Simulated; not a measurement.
# C4H3F3: Born-Oppenheimer dynamics

The runs use an electronic-structure code, Gaussian basis; r2SCAN/6-31G* with rVV10 dispersion.

**1. Structure used throughout**

The structure was relaxed beforehand with PBE0-D4/def2-TZVP.

10 atoms, charge 0, spin multiplicity 1.

Atoms are counted from 1 here; the program's logs count them from 0.

Bond lengths: F1–C2 1.313 Å, C2–C3 1.327 Å, C2–C5 1.499 Å, C3–C4 1.521 Å, C3–H8 1.080 Å, C4–C5 1.546 Å, C4–H9 1.091 Å, C4–H10 1.091 Å, C5–F6 1.350 Å, C5–F7 1.350 Å. Angles: F1–C2–C3 134.8°, F1–C2–C5 130.2°, C3–C2–C5 95.0°, C2–C3–C4 93.3°, C2–C3–H8 134.4°, C4–C3–H8 132.3°, C3–C4–C5 85.8°, C3–C4–H9 115.9°, C3–C4–H10 115.9°, C5–C4–H9 113.4°, C5–C4–H10 113.4°, H9–C4–H10 110.6°, C2–C5–C4 85.9°, C2–C5–F6 116.3°, C2–C5–F7 116.4°, C4–C5–F6 115.5°, C4–C5–F7 115.5°, F6–C5–F7 106.6°.

**2. Dynamics**

Contents of in.yaml:

```yaml
crystal:
  periodic: [false, false, false]
  atoms:
    - {symbol: F, position_ang: [-1.890631, -1.485965, 0.089988]}
    - {symbol: C, position_ang: [-0.788696, -0.772493, 0.093613]}
    - {symbol: C, position_ang: [0.461145, -0.983663, 0.487566]}
    - {symbol: C, position_ang: [0.920031, 0.405802, 0.071613]}
    - {symbol: C, position_ang: [-0.542154, 0.628730, -0.379751]}
    - {symbol: F, position_ang: [-1.208421, 1.606365, 0.270076]}
    - {symbol: F, position_ang: [-0.715572, 0.854998, -1.699027]}
    - {symbol: H, position_ang: [0.981288, -1.816950, 0.936424]}
    - {symbol: H, position_ang: [1.228775, 1.067867, 0.882316]}
    - {symbol: H, position_ang: [1.637336, 0.444009, -0.749917]}
basis:
  gaussian: {orbitals: "6-31G*"}
hamiltonian: {xc: {name: r2SCAN}, dispersion: rvv10}
md: {timestep: 1 fs, n_steps: 20, ensemble: nve, temperature: 700, initial_velocities: maxwell_boltzmann, seed: 844}
```

On the command line:

```
> dft run in.yaml --threads 4 --pin off --events-out ev --progress --plain --max-ram 10444MiB
```

What time and memory should one allow on 4 threads of Arm Neoverse V1, shared host?

About 82 s, with a peak of 0.26 GiB.
